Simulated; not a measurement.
# P: what a guessed cell relaxes into, part 4 of 4

Where does this trial cell of P go when cell and atoms are let free?

DFT PBE, scalar-relativistic, plane waves, PAW. The steps go on from the part before.

## Step 5: Final relaxation

The end of the coarse run is made exact in the group found at a tolerance of 0.06 Å and reduced to its primitive cell.

Input file input.yaml:

```yaml
crystal:
  lattice:
    - [2.4505363904, -2.7954345886, 0.0]
    - [2.4505363904, 2.7954345886, 0.0]
    - [0.0, 0.0, 3.5154365511]
  atoms:
    - { symbol: P, position: [0.2158520239, 0.7841479761, 0.5] }
    - { symbol: P, position: [0.7841479761, 0.2158520239, 0.5] }
    - { symbol: P, position: [0.5, 0.5, 0.0] }
basis:
  ecutwfc: 420
kpoints:
  mp_grid: { grid: [12, 12, 14] }
hamiltonian:
  xc: pbe
scf:
  occupations: { method: gaussian, width: 0.1 }
output:
  forces: true
  stress: true
  eigenvalues: true
  write_density: true
  write_potential: true
  elf: true
  volumetric_format: npy
relax:
  adjacent_minimum: "off"
  f_tol: 0.01
  max_steps: 80
  cell: { stress_tol: 0.05 }
```

Started as:

```
$ dft run input.yaml --threads 1 --pin off --max-ram 2560MiB --backend cpu --events-out ev --progress --plain --runs-dir out
```

What it wrote:

```text
Warning: RAYON_NUM_THREADS=1 ignored (pool sized by the plan → 1); use --threads N
Engine: dft, x86_64-unknown-linux-gnu
Pseudopotentials: kind: paw
Pseudopotential: P, paw, valence charge 5, recommended cutoff 420 eV (normal), P.paw
Functional definition: PBE
  parameter kappa = 0.804
  parameter beta = 0.06672455060314922
  exchange = pbe_x(kappa = kappa, mu = beta*pi^2/3)
  correlation = pbe_c(beta = beta)
Crystal: 3 atoms, lattice volume = 48.164 Å³
Basis set: ecut = 420 eV, 935 PW (Γ), exchange–correlation on 50×50×48 points (8 copies of the dense FFT grid, shifted against one another)
Bands: 12, of which v1, the nominal top of the filled ones, is band 8 counted from 1 (7 counted from 0)
Symmetry: 8 space group operations
Space group: Cmmm (ITA 65), of the structure as read, at distance tolerance 3.6e-5 Å
k-points: 344 of 2016
Non-local potential: P, projectors of the file, l = 0: 2, l = 1: 2, l = 2: 2
PAW form: soft (Blöchl's): semilocal exchange-correlation on the pseudo side does not see the compensation charge
PAW one-centre angular grid: P, 110 points (default); XC on 64 Gauss nodes
Initial density: superposition of atomic densities (neutral atoms: chi_scale 0, normalization atom), corrected by the library's trained network
Initial wavefunctions: pseudopotential atomic-orbital guess
Functional: x = pbe(κ = 0.804, μ = 0.2195149727645171), c = pbe(β = 0.06672455060314922)
SCF iter   1: F=—  HF=-2265.599065 eV  |F-HF|=—  |Δ(HF+E_count)|=         —  Δρ=6.68e-3  dr2=3.02e-2  ethr=1.77e-3  ⟨swp⟩=6.6  Hψ=30744  notcnv=0
preconditioner: auto → none  [metal: Δε(μ)=0.012 eV  Ē_g=9.723 eV  σ=0.100 eV  W_gap=0.07  n_scr=6 (ndim 8)  ℏωp=20.7 eV  f_vac=0.000  D(μ)=1.75/eV (n_scr^D=16)  sad-step TF]
SCF iter   2: F=—  HF=-2265.594324 eV  |F-HF|=—  |Δ(HF+E_count)|=   4.74e-3  Δρ=4.18e-3  dr2=1.37e-2  ethr=2.01e-4  ⟨swp⟩=1.3  Hψ=7040  notcnv=0
SCF iter   3: F=—  HF=-2265.590796 eV  |F-HF|=—  |Δ(HF+E_count)|=   3.53e-3  Δρ=5.85e-4  dr2=9.09e-5  ethr=9.11e-5  ⟨swp⟩=2.8  Hψ=6428  notcnv=0
SCF iter   4: F=—  HF=-2265.590808 eV  |F-HF|=—  |Δ(HF+E_count)|=   1.25e-5  Δρ=1.16e-4  dr2=9.59e-6  ethr=6.06e-7  ⟨swp⟩=2.5  Hψ=6732  notcnv=0
SCF iter   5: F=—  HF=-2265.590807 eV  |F-HF|=—  |Δ(HF+E_count)|=   1.01e-6  Δρ=3.27e-5  dr2=7.88e-7  ethr=6.39e-8  ⟨swp⟩=2.3  Hψ=6074  notcnv=0
SCF iter   6: F=-2265.590807 eV  HF=-2265.590807 eV  |F-HF|=1.64e-8  |Δ(HF+E_count)|=   2.19e-7  Δρ=7.83e-6  dr2=1.34e-8  ethr=6.67e-10  ⟨swp⟩=13.2  Hψ=34748  notcnv=0
SCF 1 converged in 6 iterations: F = -2265.590807 eV  dr2 = 1.34e-8
relax step   1: F+E_penalty+E_count = -2265.59080692 eV  Δ(F+E_penalty+E_count) = +0.000e0 eV  max|allowed force component| = 1.499e-1 eV/Å  Δτ_max = 0.0000 Å  P = +0.493 GPa  Ω = 48.164 Å³  (6 SCF iters, dr2 threshold 1.00e-7 eV, accepted)
Crystal: 3 atoms, lattice volume = 48.593 Å³
Basis set: ecut = 420 eV, 959 PW (Γ), exchange–correlation on 50×50×48 points (8 copies of the dense FFT grid, shifted against one another)
Initial density: handed on by an earlier stage of this run
Initial wavefunctions: those handed on with the density
iter 1 solved again at ethr=1.37e-6 eV; its pass at ethr=3.10e-3 eV (dr2=2.06e-4 eV) is discarded
SCF iter   1: F=—  HF=-2265.596539 eV  |F-HF|=—  |Δ(HF+E_count)|=         —  Δρ=6.42e-4  dr2=1.94e-4  ethr=1.37e-6  ⟨swp⟩=3.1  Hψ=35270  notcnv=0
preconditioner: auto → none  [metal: Δε(μ)=0.011 eV  Ē_g=9.690 eV  σ=0.100 eV  W_gap=0.06  n_scr=6 (ndim 8)  ℏωp=20.6 eV  f_vac=0.000  D(μ)=1.83/eV (n_scr^D=18)]
SCF iter   2: F=—  HF=-2265.596524 eV  |F-HF|=—  |Δ(HF+E_count)|=   1.50e-5  Δρ=2.83e-4  dr2=2.90e-5  ethr=1.29e-6  ⟨swp⟩=1.1  Hψ=4198  notcnv=0
SCF iter   3: F=—  HF=-2265.596526 eV  |F-HF|=—  |Δ(HF+E_count)|=   2.38e-6  Δρ=4.83e-5  dr2=7.59e-7  ethr=1.94e-7  ⟨swp⟩=2.3  Hψ=6105  notcnv=0
iter 4 did not close the SCF: its close was put off for the readings that it lacked (scf_convergence_deferred on its scf_iter line)
SCF iter   4: F=-2265.596526 eV  HF=-2265.596526 eV  |F-HF|=1.19e-8  |Δ(HF+E_count)|=   1.94e-7  Δρ=1.32e-5  dr2=5.08e-8  ethr=5.06e-9  ⟨swp⟩=2.6  Hψ=6728  notcnv=0
iter 5 did not close the SCF: its close was put off for the readings that it lacked (scf_convergence_deferred on its scf_iter line)
SCF iter   5: F=-2265.596526 eV  HF=-2265.596526 eV  |F-HF|=3.60e-10  |Δ(HF+E_count)|=   2.21e-8  Δρ=1.48e-6  dr2=6.36e-10  ethr=3.39e-10  ⟨swp⟩=2.6  Hψ=6801  notcnv=0
SCF iter   6: F=-2265.596526 eV  HF=-2265.596526 eV  |F-HF|=7.28e-12  |Δ(HF+E_count)|=  4.95e-10  Δρ=2.58e-7  dr2=2.18e-11  ethr=4.24e-12  ⟨swp⟩=6.8  Hψ=28353  notcnv=0
SCF 2 converged in 6 iterations: F = -2265.596526 eV  dr2 = 2.18e-11
relax step   2: F+E_penalty+E_count = -2265.59652635 eV  Δ(F+E_penalty+E_count) = -5.719e-3 eV  max|allowed force component| = 8.713e-2 eV/Å  Δτ_max = 0.0105 Å  P = +0.044 GPa  Ω = 48.593 Å³  energy of the carried Pulay correction = -6.903e-5 eV  (6 SCF iters, dr2 threshold 3.00e-7 eV, accepted)
Crystal: 3 atoms, lattice volume = 48.831 Å³
Basis set: ecut = 420 eV, 955 PW (Γ), exchange–correlation on 50×50×48 points (8 copies of the dense FFT grid, shifted against one another)
iter 1 solved again at ethr=2.55e-6 eV; its pass at ethr=3.10e-3 eV (dr2=3.83e-4 eV) is discarded
SCF iter   1: F=—  HF=-2265.599299 eV  |F-HF|=—  |Δ(HF+E_count)|=         —  Δρ=7.76e-4  dr2=3.96e-4  ethr=2.55e-6  ⟨swp⟩=2.2  Hψ=34415  notcnv=0
preconditioner: auto → none  [metal: Δε(μ)=0.004 eV  Ē_g=9.687 eV  σ=0.100 eV  W_gap=0.02  n_scr=6 (ndim 8)  ℏωp=20.6 eV  f_vac=0.000  D(μ)=1.82/eV (n_scr^D=18)]
SCF iter   2: F=—  HF=-2265.599235 eV  |F-HF|=—  |Δ(HF+E_count)|=   6.40e-5  Δρ=3.43e-4  dr2=5.23e-5  ethr=2.55e-6  ⟨swp⟩=2.1  Hψ=5603  notcnv=0
SCF iter   3: F=—  HF=-2265.599240 eV  |F-HF|=—  |Δ(HF+E_count)|=   4.52e-6  Δρ=8.32e-5  dr2=3.02e-6  ethr=3.49e-7  ⟨swp⟩=2.1  Hψ=5965  notcnv=0
iter 4 did not close the SCF: its close was put off for the readings that it lacked (scf_convergence_deferred on its scf_iter line)
SCF iter   4: F=-2265.599240 eV  HF=-2265.599240 eV  |F-HF|=5.57e-8  |Δ(HF+E_count)|=   1.55e-7  Δρ=1.70e-5  dr2=5.80e-8  ethr=2.02e-8  ⟨swp⟩=2.7  Hψ=6528  notcnv=0
iter 5 did not close the SCF: its close was put off for the readings that it lacked (scf_convergence_deferred on its scf_iter line)
SCF iter   5: F=-2265.599240 eV  HF=-2265.599240 eV  |F-HF|=7.27e-10  |Δ(HF+E_count)|=   6.11e-8  Δρ=1.58e-6  dr2=5.51e-10  ethr=3.86e-10  ⟨swp⟩=2.8  Hψ=6960  notcnv=0
SCF iter   6: F=-2265.599240 eV  HF=-2265.599240 eV  |F-HF|=2.36e-11  |Δ(HF+E_count)|=  7.93e-10  Δρ=2.72e-7  dr2=1.39e-11  ethr=3.67e-12  ⟨swp⟩=7.0  Hψ=28725  notcnv=0
SCF 3 converged in 6 iterations: F = -2265.599240 eV  dr2 = 1.39e-11
relax step   3: F+E_penalty+E_count = -2265.59923997 eV  Δ(F+E_penalty+E_count) = -2.714e-3 eV  max|allowed force component| = 1.693e-2 eV/Å  Δτ_max = 0.0116 Å  P = -0.005 GPa  Ω = 48.831 Å³  energy of the carried Pulay correction = -1.070e-4 eV  (6 SCF iters, dr2 threshold 3.00e-7 eV, accepted)
Crystal: 3 atoms, lattice volume = 48.871 Å³
iter 1 solved again at ethr=1.31e-7 eV; its pass at ethr=3.10e-3 eV (dr2=1.96e-5 eV) is discarded
SCF iter   1: F=—  HF=-2265.599316 eV  |F-HF|=—  |Δ(HF+E_count)|=         —  Δρ=1.67e-4  dr2=2.05e-5  ethr=1.31e-7  ⟨swp⟩=3.0  Hψ=33075  notcnv=0
preconditioner: auto → none  [metal: Δε(μ)=0.003 eV  Ē_g=9.688 eV  σ=0.100 eV  W_gap=0.02  n_scr=6 (ndim 8)  ℏωp=20.6 eV  f_vac=0.000  D(μ)=1.81/eV (n_scr^D=18)]
SCF iter   2: F=—  HF=-2265.599319 eV  |F-HF|=—  |Δ(HF+E_count)|=   2.91e-6  Δρ=7.25e-5  dr2=2.49e-6  ethr=1.31e-7  ⟨swp⟩=2.2  Hψ=5824  notcnv=0
SCF iter   3: F=—  HF=-2265.599319 eV  |F-HF|=—  |Δ(HF+E_count)|=   1.98e-7  Δρ=1.96e-5  dr2=1.73e-7  ethr=1.66e-8  ⟨swp⟩=2.0  Hψ=6060  notcnv=0
iter 4 did not close the SCF: its close was put off for the readings that it lacked (scf_convergence_deferred on its scf_iter line)
SCF iter   4: F=-2265.599319 eV  HF=-2265.599319 eV  |F-HF|=2.77e-9  |Δ(HF+E_count)|=   5.34e-9  Δρ=3.72e-6  dr2=2.73e-9  ethr=1.15e-9  ⟨swp⟩=2.6  Hψ=6410  notcnv=0
iter 5 did not close the SCF: its close was put off for the readings that it lacked (scf_convergence_deferred on its scf_iter line)
SCF iter   5: F=-2265.599319 eV  HF=-2265.599319 eV  |F-HF|=2.27e-11  |Δ(HF+E_count)|=   2.90e-9  Δρ=2.93e-7  dr2=1.96e-11  ethr=1.82e-11  ⟨swp⟩=2.7  Hψ=6878  notcnv=0
SCF iter   6: F=-2265.599319 eV  HF=-2265.599319 eV  |F-HF|=1.82e-12  |Δ(HF+E_count)|=  2.59e-11  Δρ=4.77e-8  dr2=5.20e-13  ethr=1.00e-12  ⟨swp⟩=6.8  Hψ=25804  notcnv=0
SCF 4 converged in 6 iterations: F = -2265.599319 eV  dr2 = 5.20e-13
relax step   4: F+E_penalty+E_count = -2265.59931922 eV  Δ(F+E_penalty+E_count) = -7.925e-5 eV  max|allowed force component| = 2.086e-3 eV/Å  Δτ_max = 0.0024 Å  P = -0.001 GPa  Ω = 48.871 Å³  energy of the carried Pulay correction = -1.133e-4 eV  (6 SCF iters, accepted)
Initial wavefunctions: pseudopotential atomic-orbital guess (no wavefunctions were taken with the density)
iter 1 solved again at ethr=1.77e-7 eV; its pass at ethr=3.10e-3 eV (dr2=2.65e-5 eV) is discarded
SCF iter   1: F=—  HF=-2265.599513 eV  |F-HF|=—  |Δ(HF+E_count)|=         —  Δρ=2.43e-5  dr2=2.54e-8  ethr=1.77e-7  ⟨swp⟩=3.8  Hψ=44328  notcnv=0
preconditioner: auto → none  [metal: Δε(μ)=0.003 eV  Ē_g=9.687 eV  σ=0.100 eV  W_gap=0.02  n_scr=6 (ndim 8)  ℏωp=20.6 eV  f_vac=0.000  D(μ)=1.80/eV (n_scr^D=18)]
SCF iter   2: F=—  HF=-2265.599520 eV  |F-HF|=—  |Δ(HF+E_count)|=   6.47e-6  Δρ=1.24e-5  dr2=6.61e-9  ethr=1.69e-10  ⟨swp⟩=2.7  Hψ=7520  notcnv=0
SCF iter   3: F=—  HF=-2265.599520 eV  |F-HF|=—  |Δ(HF+E_count)|=   9.37e-8  Δρ=8.27e-7  dr2=2.08e-10  ethr=4.41e-11  ⟨swp⟩=2.0  Hψ=6835  notcnv=0
iter 4 did not close the SCF: its close was put off for the readings that it lacked (scf_convergence_deferred on its scf_iter line)
SCF iter   4: F=-2265.599520 eV  HF=-2265.599520 eV  |F-HF|=4.55e-12  |Δ(HF+E_count)|=  1.73e-11  Δρ=2.85e-7  dr2=2.21e-11  ethr=1.39e-12  ⟨swp⟩=2.5  Hψ=6538  notcnv=0
iter 5 did not close the SCF: its close was put off for the readings that it lacked (scf_convergence_deferred on its scf_iter line)
SCF iter   5: F=-2265.599520 eV  HF=-2265.599520 eV  |F-HF|=0.00e0  |Δ(HF+E_count)|=  4.55e-13  Δρ=7.28e-8  dr2=1.60e-12  ethr=1.00e-12  ⟨swp⟩=1.1  Hψ=4149  notcnv=0
iter 6 did not close the SCF: its close was put off for the readings that it lacked (scf_convergence_deferred on its scf_iter line)
SCF iter   6: F=-2265.599520 eV  HF=-2265.599520 eV  |F-HF|=0.00e0  |Δ(HF+E_count)|=  4.55e-13  Δρ=9.51e-9  dr2=5.51e-14  ethr=1.00e-12  ⟨swp⟩=1.1  Hψ=4183  notcnv=0
iter 7 did not close the SCF: its close was put off for the readings that it lacked (scf_convergence_deferred on its scf_iter line)
SCF iter   7: F=-2265.599520 eV  HF=-2265.599520 eV  |F-HF|=4.55e-13  |Δ(HF+E_count)|=  4.55e-13  Δρ=2.63e-9  dr2=1.94e-15  ethr=1.00e-12  ⟨swp⟩=1.1  Hψ=4167  notcnv=0
SCF iter   8: F=-2265.599520 eV  HF=-2265.599520 eV  |F-HF|=9.09e-13  |Δ(HF+E_count)|=  1.36e-12  Δρ=4.63e-10  dr2=1.02e-16  ethr=1.00e-12  ⟨swp⟩=4.9  Hψ=20373  notcnv=0
SCF 5 converged in 8 iterations: F = -2265.599520 eV  dr2 = 1.02e-16
relax step   5: F+E_penalty+E_count = -2265.59951993 eV  Δ(F+E_penalty+E_count) = -2.007e-4 eV  max|allowed force component| = 2.064e-3 eV/Å  Δτ_max = 0.0000 Å  P = +0.009 GPa  Ω = 48.871 Å³  stress off target by 1.74e-2 GPa  SCF on the basis re-selected at this cell (its energy is not comparable with the rows above)  (8 SCF iters)
basis re-selected at this cell: Δ(F+E_penalty+E_count) = -2.007e-4 eV, ΔP = +0.010 GPa vs the last step (what re-selecting the basis moved, of the pressure what is left beyond the Pulay correction that the steps carried, after the strain that the cell walked since its last selection, with what the two solves' SCF thresholds leave and, on support functions, any second-order correction that the steps lacked; it is no measure of the basis error at this ecutwfc). This SCF's stress stands 1.74e-2 GPa from its target on what of the cell is left free (relax.cell.stress_tol is 5.00e-2 GPa) and its largest allowed force component is 2.06e-3 eV/Å (relax.f_tol is 1.00e-2 eV/Å): within both
SCF converged after 8 iterations
Free energy (F): -2265.599520 eV
Harris-Foulkes:  -2265.599520 eV  (|F-HF|=9.09e-13)
Internal energy: -2265.590511 eV  (E = F + TS)
E sigma→0 (E₀):  -2265.595015 eV
Entropy (-TS):   -0.009009 eV (-3.003 meV/atom)
Fermi energy:    9.360333 eV
--- Per-component energies (eV) ---
  E_band       = 43.108309
  E_kinetic    = 210.343384
  E_local      = -120.132207  (includes V_loc(G=0)·N_el)
  E_nonlocal   = 100.518866
  E_hartree    = 28.433184
  E_xc         = -184.139165
  E_vxc        = -182.149876  (∫ρ·V_xc dr)
  E_paw        = -1707.658850  (= ΣΔE_a)
  E_vpaw       = -22.338238  (= ΣTr[D̂ρ^β])
  E_aug_tail   = 0.000010  (compensation charges beyond the density's cutoff)
  E_ewald      = -592.955734
  E_smearing   = -0.009009  (= −TS)
  E_closure    = -0.000000  (closes the sum)
  Σ components = -2265.599520   (vs F -2265.599520, Δ=0.00e0)
--- Forces (eV/Å), atoms counted from 1 ---
  atom   1  P     -0.00000000    -0.00206409    -0.00000000
  atom   2  P      0.00000000     0.00206409     0.00000000
  atom   3  P     -0.00000000     0.00000000     0.00000000
  max |Σ_I F_I| component: 3.94e-31 eV/Å
--- Stress (GPa, compression-positive) ---
        0.007351       0.000000      -0.000000
        0.000000       0.017404       0.000000
       -0.000000       0.000000       0.001925
  P = ⅓ Tr σ = 0.0089 GPa (0.089 kbar)
--- Band table (eV; the first three rows and the last of 344) ---
  k-point 0: bands = ["-6.5089", "1.4022", "1.4729", "4.1027", "4.5659", "7.1983", "7.3424", "10.2851", "10.5042", "13.0992", "13.2519", "13.4009"]
  k-point 1: bands = ["-6.4585", "1.2722", "1.4494", "3.9634", "4.5937", "7.3919", "7.6190", "9.7026", "10.8299", "12.6646", "13.3585", "13.5559"]
  k-point 2: bands = ["-6.3085", "0.7028", "1.5894", "3.8003", "4.6737", "7.5390", "8.5453", "8.8372", "11.0936", "12.0888", "13.2056", "13.8838"]
  k-point 343: bands = ["-1.4605", "-1.0077", "-0.8349", "1.3329", "2.6666", "2.8735", "6.2196", "7.1058", "14.4526", "16.7301", "16.8368", "17.0837"]
--- Relaxed structure (4 steps of the walk, 4 accepted, 1 SCFs on fresh bases) ---
  F+E_penalty+E_count = -2265.59951993 eV   max|allowed force component| = 2.064e-3 eV/Å   (the final SCF, on the basis selected at the relaxed cell)
  cell:  # Å, volume = 48.8708 Å³
    - [2.487730468142577, -2.754780060748929, 1.8696679737370704e-32]
    - [2.487730468142577, 2.754780060748929, -6.162827648687399e-33]
    - [7.501582642556771e-33, -1.5631204762164807e-32, 3.565571004409235]
  atoms:
    - { symbol: P, position: [0.22023254099907563, 0.7797674590009244, 0.5] }
    - { symbol: P, position: [0.7797674590009244, 0.22023254099907563, 0.5] }
    - { symbol: P, position: [0.5, 0.5, -3.566728122227727e-38] }
```

Run time: 45 s. Hardware: 1 thread of Intel Xeon Platinum 8488C (Sapphire Rapids), shared host; peak memory 0.54 GiB.

Step by step:

| step | energy from step 1 (eV/cell) | largest force component (eV/Å) | pressure (GPa) | volume (Å³) |
| --- | --- | --- | --- | --- |
| 1 | 0.0000 | 0.1499 | 0.49 | 48.16 |
| 2 | -0.0057 | 0.0871 | 0.04 | 48.59 |
| 3 | -0.0084 | 0.0169 | -0.01 | 48.83 |
| 4 | -0.0085 | 0.0021 | 0.00 | 48.87 |
| 5 | -0.0087 | 0.0021 | 0.01 | 48.87 |

Step 1 is the start. Step 5 repeats the geometry before it on a plane-wave basis chosen anew for that cell, so its energy need not be comparable with the rows above.

Lengths and angles in the start's conventional setting:

|  | before | after | change |
| --- | --- | --- | --- |
| a (Å) | 4.901 | 4.975 | +1.5 % |
| b (Å) | 5.591 | 5.510 | -1.5 % |
| c (Å) | 3.515 | 3.566 | +1.4 % |
| volume (Å³/atom) | 16.05 | 16.29 | +1.5 % |
| shortest distance (Å) | 2.369 | 2.357 | -0.5 % |
| space group (0.01 Å) | Cmmm | Cmmm | same |

The run keeps the 8 symmetry operations of the start, so it could not have lowered the symmetry.

The maps below are laid out on this run's own conventional cell (a, b, c = 4.975, 5.510, 3.566 Å).

Density in a lattice plane of the grid's cell (edges 4.98 and 5.51 Å, at 0.500 of the third edge), which holds P.

Ten even steps from ' ' (0.07 e/Å³) to '@' (0.73 e/Å³):
```
%%##++--::..    ....::::::....    ..::--++##
@@@@%%++--::....::--==++==--::....::--++%%@@
++**%%%%++------++**##%%##**++------++%%%%**
  ..**@@##++++**%%%%**++**%%%%**++++##@@**..
  ::**@@##****##@@**::  ::**@@##****##@@**::
++**%%%%**++++##@@**..  ..**@@##++++**%%%%**
%%##**++------++%%%%**++**%%%%++------++**##
++==--::....::--++%%@@@@@@%%++--::....::--==
::::....    ..::--++##%%##++--::..    ....::
......        ..::==******==::..        ....
::::....    ..::--++##%%##++--::..    ....::
++==--::....::--++%%@@@@@@%%++--::....::--==
%%##**++------++%%%%**++**%%%%++------++**##
++**%%%%**++++##@@**..  ..**@@##++++**%%%%**
  ::**@@##****##@@**::  ::**@@##****##@@**::
  ..**@@##++++**%%%%**++**%%%%**++++##@@**..
++**%%%%++------++**##%%##**++------++%%%%**
@@@@%%++--::....::--==++==--::....::--++%%@@
%%##++--::..    ....::::::....    ..::--++##
****==::..        ..........        ..::==**
```
Columns run along the first of these edges and rows up along the second, over one cell in 22 and 20 even steps from the bottom left corner. Atoms in the plane (fractional): P at (1.00, 0.78), P at (0.50, 0.28), P at (1.00, 0.22), P at (0.50, 0.72).

ELF in the same plane.

Ten even steps from '0' (0.01) to '9' (0.84):
```
9986311112333211113689
9998632345666543236899
2368865677767776568863
0038987886313688789830
0038988983000389889830
1368878983000389878863
6777656886323688656777
6654323689999986323456
3321111368999863111123
1110001257898752100011
3321111368999863111123
6654323689999986323456
6777656886323688656777
1368878983000389878863
0038988983000389889830
0038987886313688789830
2368865677767776568863
9998632345666543236899
9986311112333211113689
9875210001111100012578
```
Columns run along the first of these edges and rows up along the second, over one cell in 22 and 20 even steps from the bottom left corner. Atoms in the plane (fractional): P at (1.00, 0.78), P at (0.50, 0.28), P at (1.00, 0.22), P at (0.50, 0.72).

Both are smooth fields of the valence electrons: close to the nuclei they are not physical.

Maxima of ELF outside the ion cores: 0.90 beside P, off the lines to its neighbours, 1.0 Å from P; 0.87 on the P–P line, 0.8 Å from P; 0.83 in the shell around P, 0.8 Å from P.

## Step 6: Changed: mp_grid.shift [0.5, 0.5, 0.5], pseudopotentials.kind nc, pseudopotentials.accuracy standard, n_extra_bands 32, ecutwfc left out

Input file input.yaml:

```yaml
crystal:
  lattice:
    - [2.4877304681, -2.7547800607, 0.0]
    - [2.4877304681, 2.7547800607, 0.0]
    - [0.0, 0.0, 3.5655710044]
  atoms:
    - { symbol: P, position: [0.220232541, 0.779767459, 0.5] }
    - { symbol: P, position: [0.779767459, 0.220232541, 0.5] }
    - { symbol: P, position: [0.5, 0.5, 0.0] }
kpoints:
  mp_grid: { grid: [12, 12, 14], shift: [0.5, 0.5, 0.5] }
hamiltonian:
  xc: pbe
  pseudopotentials: { kind: nc, accuracy: standard }
scf:
  occupations: { method: gaussian, width: 0.1 }
  n_extra_bands: 32
output:
  forces: true
  eigenvalues: true
  stress: true
```

Started as:

```
$ dft run input.yaml --threads 1 --pin off --max-ram 2560MiB --backend cpu --events-out ev --progress --plain --runs-dir out
```

What it wrote, cut to the lines that bear on the results:

```text
Warning: RAYON_NUM_THREADS=1 ignored (pool sized by the plan → 1); use --threads N
scf.n_extra_bands = 32 over 8 filled bands (N_el = 15.0): the run solves 40 bands
[...]
Pseudopotentials: kind: nc
Pseudopotential: P, nc, valence charge 5, recommended cutoff 598.650497 eV (normal), P.nc.paw (PseudoDojo's, or run here from an input of PseudoDojo's; its table is named by hamiltonian.pseudopotentials.accuracy)
[... 1 set-up line as earlier in the session ...]
[...]
Fermi energy:    9.337354 eV
[...]
--- Forces (eV/Å), atoms counted from 1 ---
  atom   1  P     -0.00000000    -0.03762566    -0.00000000
  atom   2  P      0.00000000     0.03762566     0.00000000
  atom   3  P     -0.00000000     0.00000000    -0.00000000
[...]
--- Stress (GPa, compression-positive) ---
        0.269183       0.000000      -0.000000
        0.000000       0.209354       0.000000
       -0.000000       0.000000       0.182906
  P = ⅓ Tr σ = 0.2205 GPa (2.205 kbar)
--- Band table (eV; the first three rows and the last of 294) ---
[...]
```

Run time: 18 s. Hardware: 1 thread of Intel Xeon Platinum 8488C (Sapphire Rapids), shared host; peak memory 0.73 GiB.

| run | ending | energy change | pressure (GPa) | gap (eV) | force (eV/Å) | cycles | time |
| --- | --- | --- | --- | --- | --- | --- | --- |
| step 5 | converged | - | 0.0 | 0.00 | 0.00 | - | 45 s |
| variant | converged | not comparable | 0.2 | 0.00 | 0.04 | 8 | 18 s |

Total energies don't compare across a change of potentials; the largest force goes from 0.00 to 0.04 eV/Å. The k-point mesh and cutoff changed too.

## Step 7: Results

The summary covers parts 1 to 4. Changes of volume or cell count from the first structure of part 1.

| quantity | value |
| --- | --- |
| symmetry at the end (tolerance 0.05 Å) | space group Cmmm (No. 65) |
| conventional cell | a = 4.975 Å, b = 5.510 Å, c = 3.566 Å, α = 90.00°, β = 90.00°, γ = 90.00° |
| volume | 16.29 Å³/atom |
| energy over the standard state, black P | +0.48 eV/atom |
| gap on the mesh | none (metal) |

What this shows: The symmetry goes from space group Pmna (No. 53) to space group Cmmm (No. 65), and the volume per atom grows by 36.0 % from the first guess. It lies above the element's standard state, so it is metastable at best. No finished test with a distortion of lower symmetry is shown, so the end may be a saddle point. Where forces pass 15 eV/Å atoms stand far too close, the PAW spheres overlap strongly and those numbers are rough.
